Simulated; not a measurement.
# CH7BFNSi: molecular dynamics, part 2 of 3

Aim: follow the molecule's vibrations and see whether its bonds hold. The start is relaxed first. Runs: 166 steps of 0.5 fs under a Langevin thermostat at 300 K; 40 steps of 3 fs at constant energy, with velocities drawn for 200 K; 166 steps of 0.25 fs at constant energy, with velocities drawn for 200 K. SMILES of the start: NC[SiH2]BF.

RKS PBE-D4/6-31G. The steps go on from the part before.

## (5) The log goes on: dynamics from the start

Output, continued, cut to the lines that bear on the results:

```text
md step    83: t =    41.50 fs  T =   249.3 K  F+E_penalty+E_count = -13898.21197927 eV  E_kin = 0.386635 eV  (19 SCF iters, 3 dispersion substeps)
[...]
md step   104: t =    52.00 fs  T =   277.9 K  F+E_penalty+E_count = -13898.16238368 eV  E_kin = 0.431066 eV  (19 SCF iters, 3 dispersion substeps)
[...]
Atom 9 at     1.673028    -0.111486    -0.388109 Å, force    -0.337966    -0.394479    -0.293129 eV/Å
Atom 10 at     0.690692    -1.476574     1.227671 Å, force    -0.054679    -0.492195     0.319454 eV/Å
Atom 11 at    -0.335421    -3.038669    -1.866631 Å, force     0.097407    -1.156207     0.319702 eV/Å
Dipole moment:    -0.106166     0.197933     0.158041 e Å
Checks for a lower state left out: stability, starts, cluster_reference, orbital_swaps, neighbouring_geometries, increment
```

Wall time 6.7 min (1 thread of Arm Neoverse V1, shared host); peak memory 0.1 GiB.

## (6) The trajectory

One step in 7; energies are changes from step 0:

```tsv
time (fs)	T (K)	potential energy change (meV/atom)
0.0	275	0.0
3.5	148	8.4
7.0	179	13.2
10.5	219	18.0
14.0	197	18.1
17.5	163	23.4
21.0	180	26.3
24.5	203	17.0
28.0	194	18.6
31.5	198	18.4
35.0	185	16.3
38.5	170	23.2
42.0	218	19.3
45.5	258	27.3
49.0	299	21.8
52.5	275	22.4
56.0	233	23.0
59.5	305	20.9
63.0	252	36.1
66.5	227	34.9
70.0	249	31.8
73.5	352	27.3
77.0	351	24.2
80.5	294	31.9
83.0	295	29.9
```

time (fs), T (K) and a bar:
```
      0.0        275 #################
      3.5        148 
      7.0        179 ####
     11.0        243 #############
     14.5        210 ########
     18.0        157 #
     21.5        185 #####
     25.5        178 ####
     29.0        212 #########
     32.5        184 #####
     36.0        200 #######
     39.5        173 ###
     43.5        201 #######
     47.0        340 ##########################
     50.5        235 ############
     54.0        308 ######################
     57.5        295 ####################
     61.5        216 #########
     65.0        261 ###############
     68.5        160 ##
     72.0        369 ##############################
     76.0        324 ########################
     79.5        312 ######################
     83.0        295 ####################
```

## (7) Frames from the trajectory

Positions (Å) and forces (eV/Å):

```xyz
12
time_fs=10.5 T=219 dE=0.2161
N     0.159    1.673    1.309   -1.618   -0.461    0.109
C    -0.579    0.813    0.380    1.004    0.104   -0.345
Si    0.475   -0.791    0.070   -0.791   -1.439    0.972
B    -0.087   -1.886   -1.583   -0.560    1.414   -0.897
F    -0.632   -1.074   -2.637    0.524   -0.913    0.961
H     1.046    2.013    1.042    1.145    0.557   -0.326
H    -0.405    2.253    1.931    0.304    0.011   -0.166
H    -1.500    0.552    0.873   -0.815   -0.460    0.255
H    -0.845    1.177   -0.640    0.025    0.544    0.198
H     1.910   -0.424   -0.075    0.525    0.232   -0.060
H     0.350   -1.708    1.365    0.213    0.525   -0.768
H    -0.053   -3.061   -1.817    0.044   -0.115    0.069
12
time_fs=21.0 T=180 dE=0.3157
N     0.199    1.699    1.252   -0.612   -1.330   -0.578
C    -0.598    0.806    0.411    1.515    0.210   -0.736
Si    0.443   -0.781    0.097    0.813   -0.648   -0.905
B    -0.094   -1.862   -1.633    0.510   -0.049    1.320
F    -0.638   -1.070   -2.586   -0.503    0.531   -1.020
H     1.120    1.971    0.957    0.168    0.152   -0.023
H    -0.295    2.214    1.927   -0.365    1.061    1.072
H    -1.528    0.442    0.822   -0.532    0.110    0.889
H    -0.861    1.232   -0.552   -0.313    0.465   -0.777
H     1.990   -0.483    0.037   -0.758    0.039   -0.077
H     0.270   -1.581    1.317    0.012   -0.638    0.713
H    -0.013   -3.043   -1.891    0.066    0.098    0.123
12
time_fs=31.0 T=184 dE=0.2212
N     0.238    1.700    1.216    1.203    0.113    0.078
C    -0.561    0.823    0.412   -1.103    1.001   -0.801
Si    0.422   -0.763    0.090    0.554   -1.336    0.470
B    -0.086   -1.826   -1.606   -0.137   -0.985    0.157
F    -0.692   -1.074   -2.583   -0.088    0.154   -0.376
H     1.180    1.952    0.930   -0.057   -0.292   -0.238
H    -0.125    2.341    1.884   -0.852    0.378    0.534
H    -1.495    0.583    0.946   -0.021   -0.134    0.155
H    -0.926    1.275   -0.566    0.267   -0.264    0.342
H     1.865   -0.266    0.041    0.015   -0.159   -0.184
H     0.347   -1.678    1.356    0.064    0.329   -0.516
H    -0.044   -3.072   -1.856    0.154    1.195    0.379
12
time_fs=41.5 T=249 dE=0.2344
N     0.270    1.721    1.208   -0.472   -0.261    0.172
C    -0.599    0.867    0.394   -0.482    0.104    0.994
Si    0.417   -0.758    0.079   -0.331   -0.358    0.129
B    -0.150   -1.827   -1.545    0.298    0.149   -0.420
F    -0.734   -1.069   -2.575    0.201   -0.893    0.362
H     1.196    1.986    0.896   -0.046    0.030   -0.124
H    -0.229    2.352    1.814    0.213    0.492    0.277
H    -1.534    0.660    1.045    1.113    0.001   -1.008
H    -0.948    1.341   -0.550   -0.084   -0.216   -0.106
H     1.873   -0.370    0.007    0.204    0.169   -0.285
H     0.431   -1.712    1.246   -0.172    0.005    0.303
H     0.077   -3.045   -1.661   -0.441    0.778   -0.294
12
time_fs=52.0 T=278 dE=0.2840
N     0.240    1.739    1.223   -0.152    0.406   -0.242
C    -0.612    0.890    0.384   -0.757   -1.134    1.352
Si    0.399   -0.758    0.046    0.569    0.295   -0.565
B    -0.237   -1.830   -1.560    0.928   -0.832    1.006
F    -0.754   -1.118   -2.569   -0.848    0.831   -1.399
H     1.070    2.102    0.777    0.633   -0.123   -0.413
H    -0.198    2.513    1.718   -0.533   -0.032    0.161
H    -1.490    0.566    1.080    1.017    0.333   -1.213
H    -1.046    1.222   -0.589    0.091    0.517    0.248
H     1.936   -0.515   -0.238   -0.759    0.188   -0.018
H     0.475   -1.571    1.255   -0.082   -0.571    0.919
H    -0.071   -3.015   -1.771   -0.107    0.124    0.164
12
time_fs=62.0 T=231 dE=0.3856
N     0.201    1.735    1.254   -0.312    0.141   -0.492
C    -0.648    0.872    0.390   -1.433   -0.266    0.895
Si    0.385   -0.767    0.018    0.292   -0.008    0.246
B    -0.261   -1.855   -1.537   -0.975    0.473   -0.550
F    -0.801   -1.153   -2.627    0.340   -0.228    0.450
H     0.997    2.066    0.700    0.169    0.204    0.270
H    -0.308    2.533    1.674    0.194   -0.335   -0.127
H    -1.526    0.448    1.081    1.415    0.769   -1.373
H    -1.145    1.398   -0.510    0.546   -0.774    0.765
H     1.857   -0.684   -0.526   -0.422    0.488    0.368
H     0.499   -1.461    1.387   -0.025    0.021   -0.447
H    -0.257   -3.032   -1.677    0.212   -0.487   -0.004
12
time_fs=72.5 T=358 dE=0.2745
N     0.184    1.727    1.220   -0.196    0.085    0.354
C    -0.649    0.822    0.416   -0.586    1.230   -1.490
Si    0.345   -0.783   -0.011   -0.286   -0.106    0.467
B    -0.326   -1.883   -1.572   -0.713    0.299   -0.346
F    -0.843   -1.161   -2.669    0.406   -0.587    0.699
H     1.082    2.030    0.800   -0.831   -0.109    0.318
H    -0.365    2.458    1.704    0.688   -0.257   -0.281
H    -1.583    0.510    0.971    0.769    0.241   -0.210
H    -1.025    1.354   -0.557    0.234   -0.910    0.962
H     1.693   -0.510   -0.640    0.355    0.374    0.170
H     0.534   -1.363    1.394    0.139   -0.318   -0.445
H    -0.281   -3.085   -1.663    0.021    0.058   -0.200
12
time_fs=83.0 T=295 dE=0.3591
N     0.159    1.687    1.193    1.792    1.799    1.020
C    -0.622    0.823    0.384   -0.857   -0.087    0.192
Si    0.308   -0.789   -0.039    1.209   -0.219    0.184
B    -0.358   -1.901   -1.619    0.516    0.620    0.562
F    -0.828   -1.172   -2.661   -0.531    0.848   -0.851
H     1.127    1.957    0.932   -0.872   -0.502   -0.031
H    -0.237    2.357    1.882   -0.079   -0.867   -0.791
H    -1.525    0.624    0.978   -0.406   -0.258   -0.345
H    -0.901    1.162   -0.623   -0.477    0.708   -0.287
H     1.673   -0.112   -0.388   -0.338   -0.395   -0.293
H     0.691   -1.477    1.228   -0.055   -0.492    0.320
H    -0.335   -3.039   -1.867    0.097   -1.156    0.320
```

Reading of run 1. Against a set 300 K the second half averages 280 K with a spread of 53 K. The bonding pattern survives the run.

## (8) Run 2

40 steps of 3 fs at constant energy, with velocities drawn for 200 K, starting from the last frame of an earlier run, with new velocities.

The input, input.yaml:

```yaml
crystal:
  periodic: [false, false, false]
  atoms:
    - { symbol: "N", position_ang: [0.158796, 1.687092, 1.193397] }
    - { symbol: C, position_ang: [-0.622085, 0.823415, 0.384163] }
    - { symbol: Si, position_ang: [0.307682, -0.789011, -0.039166] }
    - { symbol: B, position_ang: [-0.358465, -1.901, -1.619081] }
    - { symbol: F, position_ang: [-0.828307, -1.171701, -2.660869] }
    - { symbol: H, position_ang: [1.127358, 1.95667, 0.931955] }
    - { symbol: H, position_ang: [-0.237391, 2.35696, 1.882073] }
    - { symbol: H, position_ang: [-1.524579, 0.624208, 0.978398] }
    - { symbol: H, position_ang: [-0.901326, 1.161798, -0.622567] }
    - { symbol: H, position_ang: [1.673028, -0.111486, -0.388109] }
    - { symbol: H, position_ang: [0.690692, -1.476574, 1.227671] }
    - { symbol: H, position_ang: [-0.335421, -3.038669, -1.866631] }
basis:
  gaussian: { orbitals: "6-31G" }
hamiltonian:
  xc: pbe
  dispersion: d4
md:
  timestep: 3.0
  n_steps: 40
  ensemble: nve
  temperature: 200.0
  initial_velocities: maxwell_boltzmann
  seed: 775492
scf:
  lower_state_search: "off"
```

Run with:

```console
$ dft run input.yaml --threads 1 --pin off --max-ram 2048MiB --backend cpu --events-out ev --progress --plain --runs-dir out
```

Log, cut to the lines that bear on the results:

```text
Warning: RAYON_NUM_THREADS=1 ignored (pool sized by the plan → 1); use --threads N
[...]
Functional definition: PBE
[...]
892 factors; integrals over basis functions are off by at most 2.1e-4 eV
[...]
mean field -13897.87256129 eV, -510.7373963110 hartree, gradient 2.4e-6 eV, S^2 0.000000; 0 other end points of the search recorded, 0 dependent functions left out
[...]
reference -13897.87259400 eV, -510.7373975130 hartree; 24, 24 occupied and 39, 39 virtual orbitals, 892 factors
[...]
Atom 8 at    -2.014948    -4.108179    -2.804340 Å, force    14.120766     6.557720    28.915380 eV/Å
Atom 9 at    -0.017824     0.295701    -0.998306 Å, force    -0.319547    -0.898413    -0.084005 eV/Å
Atom 10 at     0.108190    -1.607514     0.472763 Å, force     0.236024    -0.809218     0.445242 eV/Å
Atom 11 at    -1.922213    -0.379063    -0.002016 Å, force    -3.781237     1.147219     1.446638 eV/Å
Dipole moment:    -1.969283    -0.801597     0.488240 e Å
Checks for a lower state left out: stability, starts, cluster_reference, orbital_swaps, neighbouring_geometries, increment
```

Run time: 2.9 min. Hardware: 1 thread of Arm Neoverse V1, shared host; peak memory 0.11 GiB.

## (9) Frames and traces

The trajectory, every 3 steps (energies from step 0):

```tsv
time (fs)	T (K)	potential energy change (meV/atom)	total energy change (meV/atom)
0.0	200	0.0	0.00
9.0	677	142.6	194.05
18.0	337376	1680.7	38000.24
27.0	338857	1375.7	37854.71
36.0	337612	1660.7	38005.65
45.0	337202	1726.1	38026.85
54.0	383023	2189.1	43425.58
63.0	381988	2292.5	43417.47
72.0	381892	2346.4	43460.92
81.0	382016	2327.6	43455.56
90.0	382153	2400.4	43543.07
99.0	384242	2435.7	43803.43
108.0	382231	2649.5	43800.65
117.0	385276	2222.8	43701.94
120.0	391002	2691.7	44787.61
```

time (fs), T (K) and a bar:
```
      0.0        200 
      6.0        502 
      9.0        677 
     15.0      93160 #######
     21.0     341588 ##########################
     27.0     338857 ##########################
     30.0     338039 ##########################
     36.0     337612 ##########################
     42.0     336328 ##########################
     48.0     344208 ##########################
     51.0     383624 #############################
     57.0     382216 #############################
     63.0     381988 #############################
     69.0     382187 #############################
     72.0     381892 #############################
     78.0     381510 #############################
     84.0     381792 #############################
     90.0     382153 #############################
     93.0     382874 #############################
     99.0     384242 #############################
    105.0     382903 #############################
    111.0     382684 #############################
    114.0     384707 ##############################
    120.0     391002 ##############################
```

Bonds that form or break, judged by distance (formed within 1.15 times the sum of covalent radii and held on average over 12 fs, broken when stretched by half; pairs already stretched at the start don't count as bonds):

```tsv
time (fs)	bond	event
15.0	N1–H7	breaks
18.0	N1–H6	breaks
27.0	N1–C2	breaks
39.0	C2–H8	breaks
42.0	C2–Si3	breaks
90.0	B4–H12	breaks
93.0	C2–B4	forms
93.0	Si3–B4	breaks
99.0	C2–H9	breaks
117.0	C2–H9	forms
```

Reading of run 2. The run blows up, reaching 391002 K, so it describes no real motion.

## (10) Run 3

166 steps of 0.25 fs at constant energy, with velocities drawn for 200 K, from the relaxed start.

The input, input.yaml:

```yaml
crystal:
  periodic: [false, false, false]
  atoms:
    - { symbol: "N", position_ang: [0.133493, 1.663673, 1.358372] }
    - { symbol: C, position_ang: [-0.54066, 0.840193, 0.358222] }
    - { symbol: Si, position_ang: [0.484261, -0.790534, 0.069205] }
    - { symbol: B, position_ang: [-0.12141, -1.835035, -1.569557] }
    - { symbol: F, position_ang: [-0.625813, -1.127253, -2.644337] }
    - { symbol: H, position_ang: [1.077205, 1.965181, 1.121724] }
    - { symbol: H, position_ang: [-0.425508, 2.397651, 1.791593] }
    - { symbol: H, position_ang: [-1.53074, 0.542519, 0.748751] }
    - { symbol: H, position_ang: [-0.722792, 1.320281, -0.632323] }
    - { symbol: H, position_ang: [1.923949, -0.349688, -0.182226] }
    - { symbol: H, position_ang: [0.503018, -1.648499, 1.318063] }
    - { symbol: H, position_ang: [-0.077903, -3.033789, -1.703387] }
basis:
  gaussian: { orbitals: "6-31G" }
hamiltonian:
  xc: pbe
  dispersion: d4
md:
  timestep: 0.25
  n_steps: 166
  ensemble: nve
  temperature: 200.0
  initial_velocities: maxwell_boltzmann
  seed: 382635
scf:
  lower_state_search: "off"
```

Run with:

```console
$ dft run input.yaml --threads 1 --pin off --max-ram 2048MiB --backend cpu --events-out ev --progress --plain --runs-dir out
```

Log, cut to the lines that bear on the results:

```text
Warning: RAYON_NUM_THREADS=1 ignored (pool sized by the plan → 1); use --threads N
[...]
Functional definition: PBE
[...]
892 factors; integrals over basis functions are off by at most 2.3e-4 eV
[...]
mean field -13898.23220502 eV, -510.7506129743 hartree, gradient 2.0e-6 eV, S^2 0.000000; 0 other end points of the search recorded, 0 dependent functions left out
[...]
reference -13898.23223707 eV, -510.7506141523 hartree; 24, 24 occupied and 39, 39 virtual orbitals, 892 factors
[...]
md step    80: t =    20.00 fs  T =   109.2 K  F+E_penalty+E_count = -13898.32886775 eV  E_kin = 0.141132 eV  conserved = -13898.18773528 eV  (13 SCF iters)
md step    81: t =    20.25 fs  T =   108.9 K  F+E_penalty+E_count = -13898.32854521 eV  E_kin = 0.140812 eV  conserved = -13898.18773348 eV  (13 SCF iters)
md step    82: t =    20.50 fs  T =   109.2 K  F+E_penalty+E_count = -13898.32887681 eV  E_kin = 0.141142 eV  conserved = -13898.18773444 eV  (13 SCF iters)
```

(Part 2 of 3 ends here.)
